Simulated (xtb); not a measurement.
# C2H8AlOS− (SMILES COC[S][AlH3-]) at GFN1-xTB

Aim: the vertical singlet–triplet gap of C2H8AlOS− at GFN1-xTB, from 2 runs. 

The calculation is run with xtb 6.7.1.

2 further runs of the same task are left out: 2 set aside as unsound or not needed.

## 1. Starting point

C2H8AlOS− has 13 atoms, charge -1, and is taken as a singlet. As SMILES, `COC[S][AlH3-]`. Geometry: a GFN2-xTB relaxation, a rough one for these elements and not checked as a minimum. This is one conformer, not always the lowest.

Bond lengths: C1–O2 1.405 Å, O2–C3 1.397 Å, C3–S4 1.813 Å, S4–Al5 2.288 Å, C1–H6 1.098 Å, C1–H7 1.090 Å, C1–H8 1.096 Å, C3–H9 1.107 Å, C3–H10 1.092 Å, Al5–H11 1.605 Å, Al5–H12 1.608 Å, Al5–H13 1.580 Å. Some angles: C1–O2–C3 113.1°, O2–C3–S4 115.4°, C3–S4–Al5 89.0°, O2–C1–H6 110.8°, O2–C1–H7 106.8°, O2–C1–H8 110.6°, O2–C3–H9 110.5°, O2–C3–H10 105.4°, S4–C3–H9 107.7°, S4–C3–H10 108.2°.

## 2. Energy and forces at GFN1-xTB

input.xyz reads:

```xyz
13

C     -1.77926000     0.27511000     0.74062000
O     -0.99034000     1.43162000     0.62544000
C      0.27485000     1.18129000     0.08747000
S      1.34166000     0.10096000     1.07919000
Al     1.53641000    -1.29422000    -0.72414000
H     -1.94895000    -0.18060000    -0.24366000
H     -2.72790000     0.58427000     1.17952000
H     -1.28849000    -0.46398000     1.38424000
H      0.18472000     0.73313000    -0.92062000
H      0.75681000     2.15828000     0.01086000
H      0.04014000    -1.77707000    -1.04828000
H      2.06395000    -0.31155000    -1.88269000
H      2.53640000    -2.43725000    -0.28795000
```

The run is started by

```
$ xtb input.xyz --gfn 1 --grad --json -c -1 -u 0 > out.txt 2> xtb.err
```

Log:

```text
* xtb version 6.7.1
[...]
          :  # basis functions                  48          :
[...]
          :  # electrons                        32          :
[...]
          :  Hamiltonian                  GFN1-xTB          :
[...]
          :  net charge                         -1          :
          :  unpaired electrons                  0          :
[...]
   *** convergence criteria satisfied after 9 iterations ***
[...]
         ::                     SUMMARY                     ::
         :::::::::::::::::::::::::::::::::::::::::::::::::::::
         :: total energy             -18.496408132598 Eh    ::
         :: gradient norm              0.027407977738 Eh/a0 ::
         :: HOMO-LUMO gap              5.414476267050 eV    ::
         ::.................................................::
         :: SCC energy               -18.609269610053 Eh    ::
         :: -> electrostatic           0.152836820320 Eh    ::
         :: repulsion energy           0.117757337010 Eh    ::
         :: dispersion energy         -0.004895859556 Eh    ::
         :: halogen bond corr.         0.000000000000 Eh    ::
         :: add. restraining           0.000000000000 Eh    ::
         :: total charge              -1.000000000000 e     ::
         :::::::::::::::::::::::::::::::::::::::::::::::::::::
[...]
        16        2.0000           -0.1964612              -5.3460 (HOMO)
        17                          0.0025172               0.0685 (LUMO)
[...]
     #   Z sym  total        # sym  WBO       # sym  WBO       # sym  WBO
 ---------------------------------------------------------------------------
     1   6      3.930 --     7      0.988     6      0.974     8      0.968
                             2      0.963
     2   8      2.026 --     1      0.963     3      0.940
     3   6      3.904 --    10      0.984     4      0.960     9      0.942
                             2      0.940
     4  16      2.088 --     3      0.960     5      0.950
     5  13      3.627 --     4      0.950    13      0.854    11      0.850
                            12      0.849
     6   1      1.021 --     1      0.974
     7   1      1.023 --     1      0.988
     8   1      1.043 --     1      0.968
     9   1      1.026 --     3      0.942
    10   1      1.041 --     3      0.984
[...]
          | TOTAL ENERGY              -18.496408132598 Eh   |
          | GRADIENT NORM               0.027407977738 Eh/α |
          | HOMO-LUMO GAP               5.414476267050 eV   |
           -------------------------------------------------
[...]
```

Standard error:

```text
normal termination of xtb
```

It took 0.04 s on 1 thread of Arm Neoverse N1, shared host.

## 3. The triplet

input.xyz reads:

```xyz
13
start
C     -1.779260     0.275110     0.740620
O     -0.990340     1.431620     0.625440
C      0.274850     1.181290     0.087470
S      1.341660     0.100960     1.079190
Al     1.536410    -1.294220    -0.724140
H     -1.948950    -0.180600    -0.243660
H     -2.727900     0.584270     1.179520
H     -1.288490    -0.463980     1.384240
H      0.184720     0.733130    -0.920620
H      0.756810     2.158280     0.010860
H      0.040140    -1.777070    -1.048280
H      2.063950    -0.311550    -1.882690
H      2.536400    -2.437250    -0.287950
```

The run is started by

```
$ xtb input.xyz -c -1 --uhf 2 --json --gfn1 --grad > xtb.out 2> xtb.err
```

Log:

```text
* xtb version 6.7.1
[...]
[WARNING] Please study the warnings concerning your input carefully
-1- prog_main_parseArguments: The use of '--gfn1' is discouraged, please use '--gfn 1' next time
########################################################################
[...]
          :  # basis functions                  48          :
[...]
          :  # electrons                        32          :
[...]
          :  Hamiltonian                  GFN1-xTB          :
[...]
          :  net charge                         -1          :
          :  unpaired electrons                  2          :
[...]
   *** convergence criteria satisfied after 15 iterations ***
[...]
         ::                     SUMMARY                     ::
         :::::::::::::::::::::::::::::::::::::::::::::::::::::
         :: total energy             -18.277500266577 Eh    ::
         :: gradient norm              0.120066808332 Eh/a0 ::
         :: HOMO-LUMO gap              0.343010221371 eV    ::
         ::.................................................::
         :: SCC energy               -18.390361744031 Eh    ::
         :: -> electrostatic           0.138450010506 Eh    ::
         :: repulsion energy           0.117757337010 Eh    ::
         :: dispersion energy         -0.004895859556 Eh    ::
         :: halogen bond corr.         0.000000000000 Eh    ::
         :: add. restraining           0.000000000000 Eh    ::
         :: total charge              -1.000000000001 e     ::
         :::::::::::::::::::::::::::::::::::::::::::::::::::::
[...]
        17        0.9987            0.0130467               0.3550 (HOMO)
        18        0.0013            0.0256521               0.6980 (LUMO)
[...]
     #   Z sym  total        # sym  WBO       # sym  WBO       # sym  WBO
 ---------------------------------------------------------------------------
     1   6      3.932 --     7      0.981     6      0.966     8      0.960
                             2      0.960
     2   8      2.024 --     1      0.960     3      0.936
     3   6      3.802 --    10      0.957     2      0.936     9      0.920
                             4      0.830
     4  16      2.272 --     5      0.956     3      0.830
     5  13      3.646 --     4      0.956    13      0.852    11      0.813
                            12      0.812
     6   1      1.077 --     1      0.966
     7   1      1.131 --     1      0.981
     8   1      1.060 --     1      0.960
     9   1      1.069 --     3      0.920
    10   1      1.137 --     3      0.957
[...]
          | TOTAL ENERGY              -18.277500266577 Eh   |
          | GRADIENT NORM               0.120066808332 Eh/α |
          | HOMO-LUMO GAP               0.343010221371 eV   |
           -------------------------------------------------
[...]
```

Standard error:

```text
normal termination of xtb
```

Wall time 0.051 s (1 thread of Arm Neoverse N1, shared host).

## 4. Outcome

At GFN1-xTB:

| quantity | value |
| --- | --- |
| singlet: total energy | -18.49641 Eh |
| singlet: HOMO energy | -5.35 eV |
| singlet: LUMO energy | 0.07 eV |
| singlet: HOMO–LUMO gap | 5.41 eV |
| singlet: dispersion energy | -12.85 kJ/mol |
| singlet: largest force on an atom | 0.696 eV/Å |
| triplet: total energy | -18.27750 Eh |
| triplet: HOMO energy (partly filled) | 0.35 eV |
| triplet: LUMO energy | 0.70 eV |
| triplet: dispersion energy | -12.85 kJ/mol |
| triplet: largest force on an atom | 4.448 eV/Å |
| vertical energy of the triplet above the singlet | 5.957 eV |

The method runs without spin polarisation, so open shells lack the exchange term that lowers high spin: such gaps come out too high and can have the wrong sign. The largest force (singlet) is 0.70 eV/Å: the shape isn't a stationary point for this species at this level. At this shape the triplet lies 5.96 eV (575 kJ/mol) above the singlet. For an anion a state so high probably lies above electron detachment. Mulliken charges (singlet) run from -0.48 on O2 to +0.25 on C3. The HOMO (triplet) lies at positive energy, 0.35 eV: the electron is unbound at this level or held by a compact basis; values depend on the basis.
